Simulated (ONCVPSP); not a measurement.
**How the scale of all qcut shapes an ONCV potential for Lu**

Aim: generate and test one potential in full, then change the scale of all qcut and see what happens to hardness, ghosts and transferability.

Program: ONCVPSP 4.0.1. Reference atom: PBEsol, fully relativistic, spherical and spin-unpolarised. All values are calculated.

3 further runs of the same task are left out: 2 that didn't finish, 1 set aside as unsound or not needed.

### Step 1. The atom and the settings

The settings as typed:

```json
{
  "element": "lutetium (Lu, Z = 71)",
  "type": "optimised norm-conserving Vanderbilt (ONCV)",
  "frozen core": "[Kr] 4d10",
  "valence charge": "25",
  "reference configuration": "4f14 5s2 5p6 5d1 6s2",
  "partial waves": "5s+6s: rc 2.20 bohr, ncon 3, nbas 7, qcut 7.1 1/bohr, 2 projectors; 5p: rc 1.55 bohr, ncon 3, nbas 6, qcut 5.2 1/bohr, 2 projectors, debl 1.9 Ha; 5d: rc 3.05 bohr, ncon 3, nbas 8, qcut 6 1/bohr, 2 projectors, debl 1.2 Ha; 4f: rc 0.70 bohr, ncon 4, nbas 9, qcut 24.2 1/bohr, local",
  "local potential": "the f channel",
  "core correction": "Teter function, fcfact 1.75, rcfact 1.5"
}
```

### Step 2. The first potential

Input file Lu.dat:

```
# ATOM AND REFERENCE CONFIGURATION
# atsym  z   nc   nv     iexc    psfile
  Lu 71.00    9    5  -116133      upf
#
#   n    l    f
    1    0    2.00
    2    0    2.00
    2    1    6.00
    3    0    2.00
    3    1    6.00
    3    2   10.00
    4    0    2.00
    4    1    6.00
    4    2   10.00
    4    3   14.00
    5    0    2.00
    5    1    6.00
    5    2    1.00
    6    0    2.00
#
# PSEUDOPOTENTIAL AND OPTIMIZATION
# lmax
    3
#
#   l,   rc,      ep,       ncon, nbas, qcut
    0    2.20    0.00    3    7    7.10
    1    1.55    0.00    3    6    5.20
    2    3.05    0.00    3    8    6.00
    3    0.70    0.00    4    9   24.20
#
# LOCAL POTENTIAL
# lloc, lpopt,  rc(5),   dvloc0
    3    5    0.70    0.00
#
# VANDERBILT-KLEINMAN-BYLANDER PROJECTORs
# l, nproj, debl
    0    2    2.80
    1    2    1.90
    2    2    1.20
    3    0    3.30
#
# MODEL CORE CHARGE
# icmod, fcfact, rcfact
    3    1.75    1.50
#
# LOG DERIVATIVE ANALYSIS
# epsh1, epsh2, depsh
   -4.00    5.00    0.02
#
# OUTPUT GRID
# rlmax, drl
    6.00    0.01
#
# TEST CONFIGURATIONS
# ncnf
    4
# nvcnf
#   n    l    f
    5
    4    3   14.00
    5    0    2.00
    5    1    6.00
    5    2    1.00
    6    0    1.00
#
    5
    4    3   14.00
    5    0    2.00
    5    1    6.00
    5    2    1.00
    6    0    0.00
#
    5
    4    3   14.00
    5    0    2.00
    5    1    6.00
    5    2    0.00
    6    0    0.00
#
    6
    4    3   14.00
    5    0    2.00
    5    1    6.00
    5    2    1.00
    6    0    0.00
    6    1    1.00
#
```

The run is started by

```bash
$ oncvpspr.x < Lu.dat > Lu.out
```

Output in Lu.out (without the consistency checks and plot data):

```text
ONCVPSP  (Optimized Norm-Conservinng Vanderbilt PSeudopotential)
relativistic version 4.0.1

#   n    l    f        energy (Ha)
    1    0    2.00    -2.3203672D+03
    2    0    2.00    -3.9474343D+02
    2    1    6.00    -3.3572146D+02    -3.7676891D+02
    3    0    2.00    -8.9444730D+01
    3    1    6.00    -7.2743342D+01    -8.1497397D+01
    3    2   10.00    -5.7344142D+01    -5.9255817D+01
    4    0    2.00    -1.7794390D+01
    4    1    6.00    -1.2565621D+01    -1.4560510D+01
    4    2   10.00    -6.8863585D+00    -7.2505137D+00
    4    3   14.00    -3.2883535D-01    -3.8481334D-01
    5    0    2.00    -2.2398360D+00
    5    1    6.00    -1.0922229D+00    -1.3459328D+00
    5    2    1.00    -6.0561486D-02    -7.2341621D-02
    6    0    2.00    -1.7187298D-01

Reference configufation results
  iterations    40
  all-electron total energy (Ha)   -1.45766131D+04

Begin loop to  construct optimized pseudo wave functions
and semi-local pseudopoentials for all angular momenta

Calculating optimized projector #   1

 for l=   0

    Fraction of norm inside rc  0.983395
    Optimizing pswf for qcut=   7.10 a_B^-1,  ecut=  25.22 Ha
    Residual kinetic energy error=  1.23D-08 Ha

    Energy error per electron        Cutoff
         Ha          eV             Ha
         0.01000     0.27211        9.55
         0.00100     0.02721       13.92
         0.00010     0.00272       17.19
         0.00001     0.00027       19.73

Calculating optimized projector #   2

 for l=   0

    Fraction of norm inside rc  0.103147
    Optimizing pswf for qcut=   7.10 a_B^-1,  ecut=  25.22 Ha
    Residual kinetic energy error=  6.66D-09 Ha

    Energy error per electron        Cutoff
         Ha          eV             Ha
         0.01000     0.27211        3.94
         0.00100     0.02721       12.08
         0.00010     0.00272       15.87
         0.00001     0.00027       18.82

   Wellstate for l =  1  n =  6 kap= -2
     eigenvalue =   0.8078
     asymptotic potential =   1.3078
     half-point radius =  2.7537

Calculating optimized projector #   1

 for l=   1

    Fraction of norm inside rc  0.647171
    Optimizing pswf for qcut=   5.20 a_B^-1,  ecut=  13.51 Ha
    Residual kinetic energy error=  1.49D-03 Ha

    Energy error per electron        Cutoff
         Ha          eV             Ha
         0.01000     0.27211        6.57
         0.00100     0.02721       17.37
         0.00010     0.00272       50.41
         0.00001     0.00027      102.95

Calculating optimized projector #   2

 for l=   1

    Fraction of norm inside rc  0.133177
    Optimizing pswf for qcut=   5.20 a_B^-1,  ecut=  13.51 Ha
    Residual kinetic energy error=  1.51D-03 Ha

    Energy error per electron        Cutoff
         Ha          eV             Ha
         0.01000     0.27211        6.78
         0.00100     0.02721       14.78
         0.00010     0.00272       35.44
         0.00001     0.00027       57.43

   Wellstate for l =  1  n =  6 kap=  1
     eigenvalue =   0.5541

Calculating optimized projector #   1

 for l=   1

    Fraction of norm inside rc  0.733809
    Optimizing pswf for qcut=   5.20 a_B^-1,  ecut=  13.51 Ha
    Residual kinetic energy error=  6.79D-04 Ha

    Energy error per electron        Cutoff
         Ha          eV             Ha
         0.01000     0.27211        7.72
         0.00100     0.02721       10.34
         0.00010     0.00272       47.40
         0.00001     0.00027       96.16

Calculating optimized projector #   2

 for l=   1

    Fraction of norm inside rc  0.126535
    Optimizing pswf for qcut=   5.20 a_B^-1,  ecut=  13.51 Ha
    Residual kinetic energy error=  8.80D-04 Ha

    Energy error per electron        Cutoff
         Ha          eV             Ha
         0.01000     0.27211        7.50
         0.00100     0.02721       11.73
         0.00010     0.00272       34.44
         0.00001     0.00027       57.57

   Wellstate for l =  2  n =  7 kap= -3
     eigenvalue =   1.1394
     asymptotic potential =   1.6394
     half-point radius =  5.5975

Calculating optimized projector #   1

 for l=   2

    Fraction of norm inside rc  0.613650
    Optimizing pswf for qcut=   6.00 a_B^-1,  ecut=  18.01 Ha
    Residual kinetic energy error=  7.30D-10 Ha

    Energy error per electron        Cutoff
         Ha          eV             Ha
         0.01000     0.27211        6.60
         0.00100     0.02721        9.04
         0.00010     0.00272       11.16
         0.00001     0.00027       12.92

Calculating optimized projector #   2

 for l=   2

    Fraction of norm inside rc  0.246198
    Optimizing pswf for qcut=   6.00 a_B^-1,  ecut=  18.01 Ha
    Residual kinetic energy error=  7.85D-09 Ha

    Energy error per electron        Cutoff
         Ha          eV             Ha
         0.01000     0.27211        7.82
         0.00100     0.02721       10.39
         0.00010     0.00272       12.55
         0.00001     0.00027       14.25

   Wellstate for l =  2  n =  7 kap=  2
     eigenvalue =   1.1277

Calculating optimized projector #   1

 for l=   2

    Fraction of norm inside rc  0.657157
    Optimizing pswf for qcut=   6.00 a_B^-1,  ecut=  18.01 Ha
    Residual kinetic energy error=  1.10D-09 Ha

    Energy error per electron        Cutoff
         Ha          eV             Ha
         0.01000     0.27211        6.89
         0.00100     0.02721        9.34
         0.00010     0.00272       11.42
         0.00001     0.00027       13.13

Calculating optimized projector #   2

 for l=   2

    Fraction of norm inside rc  0.252032
    Optimizing pswf for qcut=   6.00 a_B^-1,  ecut=  18.01 Ha
    Residual kinetic energy error=  1.05D-08 Ha

    Energy error per electron        Cutoff
         Ha          eV             Ha
         0.01000     0.27211        8.00
         0.00100     0.02721       10.57
         0.00010     0.00272       12.70
         0.00001     0.00027       14.42

Calculating optimized projector #   1

 for l=   3

    Fraction of norm inside rc  0.581441
    Optimizing pswf for qcut=  24.17 a_B^-1,  ecut= 292.15 Ha
    Residual kinetic energy error=  2.12D-05 Ha

    Energy error per electron        Cutoff
         Ha          eV             Ha
         0.01000     0.27211      217.63
         0.00100     0.02721      247.54
         0.00010     0.00272      271.96
         0.00001     0.00027      578.47

Calculating optimized projector #   1

 for l=   3

    Fraction of norm inside rc  0.595253
    Optimizing pswf for qcut=  24.17 a_B^-1,  ecut= 292.15 Ha
    Residual kinetic energy error=  1.80D-05 Ha

    Energy error per electron        Cutoff
         Ha          eV             Ha
         0.01000     0.27211      218.59
         0.00100     0.02721      248.31
         0.00010     0.00272      272.33
         0.00001     0.00027      425.50

Construct Vanderbilt / Kleinmman-Bylander projectors

B matrix Hermiticity error, ll=  0  kap= -1
   1   2    2.0907D-04

  Orthonormal projector coefficients  4.6707E+01  1.2507E+00

B matrix Hermiticity error, ll=  1  kap= -2
   1   2    2.9627D-04

  Orthonormal projector coefficients  2.9891E+01  1.7949E+00

B matrix Hermiticity error, ll=  1  kap=  1
   1   2    3.5414D-04

  Orthonormal projector coefficients  3.2129E+01  1.6874E+00

B matrix Hermiticity error, ll=  2  kap= -3
   1   2   -5.7656D-05

  Orthonormal projector coefficients  7.7657E+00 -1.7879E+00

B matrix Hermiticity error, ll=  2  kap=  2
   1   2   -6.1416D-05

  Orthonormal projector coefficients  8.9667E+00 -1.2675E+00

 Orthonormal scalar projector coefficients, l =  1
  3.0605E+01  1.7611E+00  3.0043E-02  7.0569E-04

 Orthonormal spin-orbit projector coefficients, l =  1
 -2.3599E+00  8.0077E-01  1.5437E-01 -1.5668E-02

 Orthonormal scalar projector coefficients, l =  2
  8.2252E+00 -1.5578E+00 -1.0330E-03  1.8940E-05

 Orthonormal spin-orbit projector coefficients, l =  2
 -7.4071E-01  4.2791E-02  9.6991E-03 -3.6243E-04

 Orthonormal scalar projector coefficients, l =  3

 Orthonormal spin-orbit projector coefficients, l =  3

Model core correction analysis
  based on d2Exc/dn_idn_j

d2excae - all-electron derivatives

   -1.842832D-02   -9.506383D-03   -6.959476D-03   -1.863444D-03
   -8.257967D-04
   -9.506322D-03   -1.999887D-02   -1.730480D-02   -5.191857D-03
   -1.198644D-03
   -6.959433D-03   -1.730481D-02   -1.744644D-02   -7.815666D-03
   -2.361191D-03
   -1.863418D-03   -5.191847D-03   -7.815596D-03   -1.439823D-02
   -1.557877D-02
   -8.257540D-04   -1.198595D-03   -2.360979D-03   -1.557500D-02
   -2.321870D-02

d2excps - pseudofunction derivatives with no core correction

   -4.101483D-02   -1.922481D-02   -1.156788D-02   -2.397498D-03
   -1.547944D-03
   -1.922483D-02   -2.437854D-02   -2.197857D-02   -6.658669D-03
   -1.455850D-03
   -1.156780D-02   -2.197846D-02   -2.355485D-02   -1.063102D-02
   -2.917108D-03
   -2.397429D-03   -6.658595D-03   -1.063090D-02   -1.813893D-02
   -1.818997D-02
   -1.547883D-03   -1.455743D-03   -2.916737D-03   -1.818427D-02
   -2.647785D-02

rms 2nd derivative error    6.008206E-03

rmatch, rhocmatch    0.7188   34.4327

Teter function model core charge with specified parameters

d2excps - pseudofunction derivatives with core correction

   -3.403502D-02   -1.622789D-02   -1.020347D-02   -2.284736D-03
   -1.323198D-03
   -1.622784D-02   -2.221722D-02   -2.057578D-02   -6.517697D-03
   -1.319371D-03
   -1.020335D-02   -2.057562D-02   -2.267374D-02   -1.055070D-02
   -2.829924D-03
   -2.284664D-03   -6.517615D-03   -1.055057D-02   -1.813950D-02
   -1.818036D-02
   -1.323127D-03   -1.319249D-03   -2.829551D-03   -1.817466D-02
   -2.646861D-02

rms 2nd derivative error    4.319702E-03

Pseudoatom total energy -275.563180

Diagnostic tests using Vanderbilt-Kleinman-Bylander pseudopotentials
  relativistic with J = L +/- 1/2 projectors

   l  kap   rcore       rmatch      e in        delta e    norm test   slope test

   0  -1   2.2000922   2.2668917  -2.2398360   0.0000040   1.0002874   1.0002723
   0  -1   2.2000922   2.2668917  -0.1718730   0.0000017   1.0000220   1.0000082

   1  -2   1.5550988   1.6023150  -1.0922229   0.0000705   1.0001276   1.0002642
   1   1   1.5550988   1.6023150  -1.3459328   0.0000651   1.0001519   1.0002129
   1  -2   1.5550988   1.6023150   0.8077771   0.0000123   1.0004085   1.0004085
   1   1   1.5550988   1.6023150   0.7178453  -0.0000074   1.0004155   1.0004155

   2  -3   3.0572420   3.1500665  -0.0605615  -0.0000007   1.0000258   1.0000267
   2   2   3.0572420   3.1500665  -0.0723416  -0.0000001   1.0000300   1.0000178
   2  -3   3.0572420   3.1500665   1.1394385   0.0000066   1.0000758   1.0000758
   2   2   3.0572420   3.1500665   1.1288488   0.0000065   1.0000765   1.0000765

   3  -4   0.7018213   0.7231301  -0.3288354  -0.0234223   1.0001842   0.9835246
   3   3   0.7018213   0.7231301  -0.3848133   0.0325557   0.9996461   1.0214065

Diagnostic tests using Vanderbilt-Kleinman-Bylander pseudopotentials
  relativistic with scalar and spin-orbit non-local projectors

   l  kap   rcore       rmatch      e in        delta e    norm test   slope test

   0  -1   2.2000922   2.2668917  -2.2398360   0.0000040   1.0002874   1.0002723
   0  -1   2.2000922   2.2668917  -0.1718730   0.0000017   1.0000220   1.0000082

   1  -2   1.5550988   1.6023150  -1.0922229  -0.0001087   1.0002175   1.0001248
   1   1   1.5550988   1.6023150  -1.3459328  -0.0002817   1.0003729   1.0001439
   1  -2   1.5550988   1.6023150   0.8077771  -0.0016832   1.0010941   1.0010941
   1   1   1.5550988   1.6023150   0.7178453  -0.0030427   1.0013826   1.0013826

   2  -3   3.0572420   3.1500665  -0.0605615   0.0003480   0.9998297   1.0044564
   2   2   3.0572420   3.1500665  -0.0723416   0.0002826   0.9996543   1.0026069
   2  -3   3.0572420   3.1500665   1.1394385   0.0003235   1.0002939   1.0002939
   2   2   3.0572420   3.1500665   1.1288488   0.0002634   1.0003353   1.0003353

   3  -4   0.7018213   0.7231301  -0.3288354  -0.0234223   1.0001842   0.9835246
   3   3   0.7018213   0.7231301  -0.3848133   0.0325557   0.9996461   1.0214065

Ghost test for J = L + 1/2

 Testing for bound ghosts
   n   l    E NL Schr. Eq   E Basis Diag.   E Cutoff

       0                      -49.843778     39.54  WARNING - GHOST(-)
       0                       -3.365950     39.54  WARNING - GHOST(-)
   1   0       -2.239832       -2.236226     39.54
   2   0       -0.171871       -0.154074     39.54

       1                      -29.448638     64.00  WARNING - GHOST(-)
   2   1       -1.092152       -1.090975     64.00

       2                      -18.464277     36.83  WARNING - GHOST(-)
   3   2       -0.060562       -0.058998     36.83

 Testing for highly-localized positive-energy ghosts
       l    <radius>/rc     E Basis Diag.   E Cutoff

       1        0.957600        8.076142     64.00  WARNING - GHOST(+)

Ghost test for J = L - 1/2

 Testing for bound ghosts
   n   l    E NL Schr. Eq   E Basis Diag.   E Cutoff

       0                      -49.843778     39.54  WARNING - GHOST(-)
       0                       -3.365950     39.54  WARNING - GHOST(-)
   1   0       -2.239832       -2.236226     39.54
   2   0       -0.171871       -0.154074     39.54

       1                      -26.936252     64.00  WARNING - GHOST(-)
   2   1       -1.345868       -1.344461     64.00

       2                      -17.087637     36.83  WARNING - GHOST(-)
   3   2       -0.072342       -0.071185     36.83

 Testing for highly-localized positive-energy ghosts
       l    <radius>/rc     E Basis Diag.   E Cutoff

Test configuration 0

   n   l kap    f        eae           eps        diff
   1   0  -1  2.0000-2320.36721717
   2   0  -1  2.0000 -394.74343263
   2   1  -2  4.0000 -335.72145584
   2   1   1  2.0000 -376.76890603
   3   0  -1  2.0000  -89.44473040
   3   1  -2  4.0000  -72.74334236
   3   1   1  2.0000  -81.49739713
   3   2  -3  6.0000  -57.34414184
   3   2   2  4.0000  -59.25581665
   4   0  -1  2.0000  -17.79439041
   4   1  -2  4.0000  -12.56562111
   4   1   1  2.0000  -14.56050967
   4   2  -3  6.0000   -6.88635854
   4   2   2  4.0000   -7.25051371
   4   3  -4  8.0000   -0.32883535   -0.35225768   -2.34E-02
   4   3   3  6.0000   -0.38481334   -0.35225768    3.26E-02
   5   0  -1  2.0000   -2.23983600   -2.23983198    4.02E-06
   5   1  -2  4.0000   -1.09222290   -1.09215236    7.05E-05
   5   1   1  2.0000   -1.34593277   -1.34586771    6.51E-05
   5   2  -3  0.6000   -0.06056149   -0.06056218   -6.93E-07
   5   2   2  0.4000   -0.07234162   -0.07234174   -1.15E-07
   6   0  -1  2.0000   -0.17187298   -0.17187129    1.69E-06

    Total energies and differences
      AE_ref= -1.45766131E+04  AE_tst= -1.45766131E+04  dif=  0.00E+00
      PS_ref= -2.75563180E+02  PS_tst= -2.75563180E+02  dif=  5.68E-14
      PSP excitation error= -5.68E-14

Test configuration 1

   n   l kap    f        eae           eps        diff
   1   0  -1  2.0000-2320.61632171
   2   0  -1  2.0000 -394.99099990
   2   1  -2  4.0000 -335.96907399
   2   1   1  2.0000 -377.01663808
   3   0  -1  2.0000  -89.69185173
   3   1  -2  4.0000  -72.99046447
   3   1   1  2.0000  -81.74454802
   3   2  -3  6.0000  -57.59124842
   3   2   2  4.0000  -59.50293151
   4   0  -1  2.0000  -18.04162572
   4   1  -2  4.0000  -12.81289489
   4   1   1  2.0000  -14.80775060
   4   2  -3  6.0000   -7.13360990
   4   2   2  4.0000   -7.49776032
   4   3  -4  8.0000   -0.57601168   -0.60068122   -2.47E-02
   4   3   3  6.0000   -0.63200856   -0.60068122    3.13E-02
   5   0  -1  2.0000   -2.48741356   -2.48773733   -3.24E-04
   5   1  -2  4.0000   -1.33970752   -1.33966174    4.58E-05
   5   1   1  2.0000   -1.59357181   -1.59360239   -3.06E-05
   5   2  -3  0.6000   -0.28471288   -0.28468028    3.26E-05
   5   2   2  0.4000   -0.29932683   -0.29930308    2.37E-05
   6   0  -1  1.0000   -0.37581354   -0.37582649   -1.29E-05

    Total energies and differences
      AE_ref= -1.45766131E+04  AE_tst= -1.45763414E+04  dif=  2.72E-01
      PS_ref= -2.75563180E+02  PS_tst= -2.75291525E+02  dif=  2.72E-01
      PSP excitation error=  3.11E-05

Test configuration 2

psatom_r: WARNING lschvkbb convergence error n,l,kap,iter=   3   2  -3

ea(ii),et,emin,emax -6.567408E-02 -7.224149E-02 -7.224149E-02 -7.224149E-02

psatom_r: WARNING lschvkbb convergence error n,l,kap,iter=   4   3  -4

ea(ii),et,emin,emax -3.662092E-01 -3.295882E-01 -3.295882E-01 -3.295882E-01

psatom_r: WARNING lschvkbb convergence error n,l,kap,iter=   1   0  -1

ea(ii),et,emin,emax -2.253754E+00 -2.346517E+00 -2.346517E+00 -2.346517E+00

psatom_r: WARNING lschvkbb convergence error n,l,kap,iter=   2   1  -2

ea(ii),et,emin,emax -1.105953E+00 -9.953575E-01 -9.953575E-01 -9.953575E-01

psatom_r: WARNING lschvkbb convergence error n,l,kap,iter=   3   2  -3

ea(ii),et,emin,emax -6.567408E-02 -5.910668E-02 -5.910668E-02 -5.910668E-02

psatom_r: WARNING lschvkbb convergence error n,l,kap,iter=   2   0  -1

ea(ii),et,emin,emax -1.826690E-01 -1.644021E-01 -1.644021E-01 -1.644021E-01
run_config_r: WARNING for fully non-local PS atom,
 WARNING no output for configuration 3

Test configuration 3

psatom_r: WARNING lschvkbb convergence error n,l,kap,iter=   3   2  -3

ea(ii),et,emin,emax -6.056218E-02 -6.661840E-02 -6.661840E-02 -6.661840E-02

psatom_r: WARNING lschvkbb convergence error n,l,kap,iter=   4   3  -4

ea(ii),et,emin,emax -3.631228E-01 -3.268105E-01 -3.268105E-01 -3.268105E-01

psatom_r: WARNING lschvkbb convergence error n,l,kap,iter=   1   0  -1

ea(ii),et,emin,emax -2.250381E+00 -2.374884E+00 -2.374884E+00 -2.374884E+00

psatom_r: WARNING lschvkbb convergence error n,l,kap,iter=   2   1  -2

ea(ii),et,emin,emax -1.102356E+00 -9.921208E-01 -9.921208E-01 -9.921208E-01

psatom_r: WARNING lschvkbb convergence error n,l,kap,iter=   3   2  -3

ea(ii),et,emin,emax -6.056218E-02 -5.450596E-02 -5.450596E-02 -5.450596E-02

psatom_r: WARNING lschvkbb convergence error n,l,kap,iter=   2   0  -1

ea(ii),et,emin,emax -1.790321E-01 -1.611288E-01 -1.611288E-01 -1.611288E-01
run_config_r: WARNING for fully non-local PS atom,
 WARNING no output for configuration 4

Test configuration 4

psatom_r: WARNING lschvkbb convergence error n,l,kap,iter=   3   2  -3

ea(ii),et,emin,emax -6.567408E-02 -7.224149E-02 -7.224149E-02 -7.224149E-02

psatom_r: WARNING lschvkbb convergence error n,l,kap,iter=   4   3  -4

ea(ii),et,emin,emax -3.662092E-01 -3.295882E-01 -3.295882E-01 -3.295882E-01

psatom_r: WARNING lschvkbb convergence error n,l,kap,iter=   1   0  -1

ea(ii),et,emin,emax -2.253754E+00 -2.346517E+00 -2.346517E+00 -2.346517E+00

psatom_r: WARNING lschvkbb convergence error n,l,kap,iter=   2   1  -2

ea(ii),et,emin,emax -1.105953E+00 -9.953575E-01 -9.953575E-01 -9.953575E-01

psatom_r: WARNING lschvkbb convergence error n,l,kap,iter=   3   2  -3

ea(ii),et,emin,emax -6.567408E-02 -5.910668E-02 -5.910668E-02 -5.910668E-02

psatom_r: WARNING lschvkbb convergence error n,l,kap,iter=   2   0  -1

ea(ii),et,emin,emax -1.826690E-01 -1.644021E-01 -1.644021E-01 -1.644021E-01
run_config_r: WARNING for fully non-local PS atom,
 WARNING no output for configuration 5
```

Wall time 9.1 s (1 thread, shared host).

Densities times 4π (e/bohr³); a dash where the program caps the true core:

```
r (bohr)  pseudo valence  true core  model core
   0.152           14.96          –       56.58
   0.458           114.8      220.8       33.71
   0.762           29.18      23.75       11.37
   1.068           11.14      1.533       1.812
   1.372           4.953      0.102      0.0808
   1.678           1.992   0.007111    0.000495
   1.982          0.8223  0.0005344   0.0003689
   2.288          0.3876  4.122e-05   4.587e-05
   2.592          0.2195  3.339e-06   7.693e-06
   2.898          0.1426  2.942e-07       6e-06
   3.202             0.1          0   1.267e-07
   3.508         0.07185          0           0
   3.812         0.05189          0           0
```

### Step 3. Transferability, from the output's test configurations

3 tests gave no usable energy difference (4f14 5s2 5p6 5d1 6s0; 4f14 5s2 5p6 5d0 6s0; 4f14 5s2 5p6 5d1 6s0 6p1).

The tests as a table, with energies relative to 4f14 5s2 5p6 5d1 6s2.

```tsv
valence configuration	charge	ΔE all-electron (eV)	error AE − PS (meV)
4f14 5s2 5p6 5d1 6s1	+1	7.393	+0.8
```

[end of part 1 of 4]
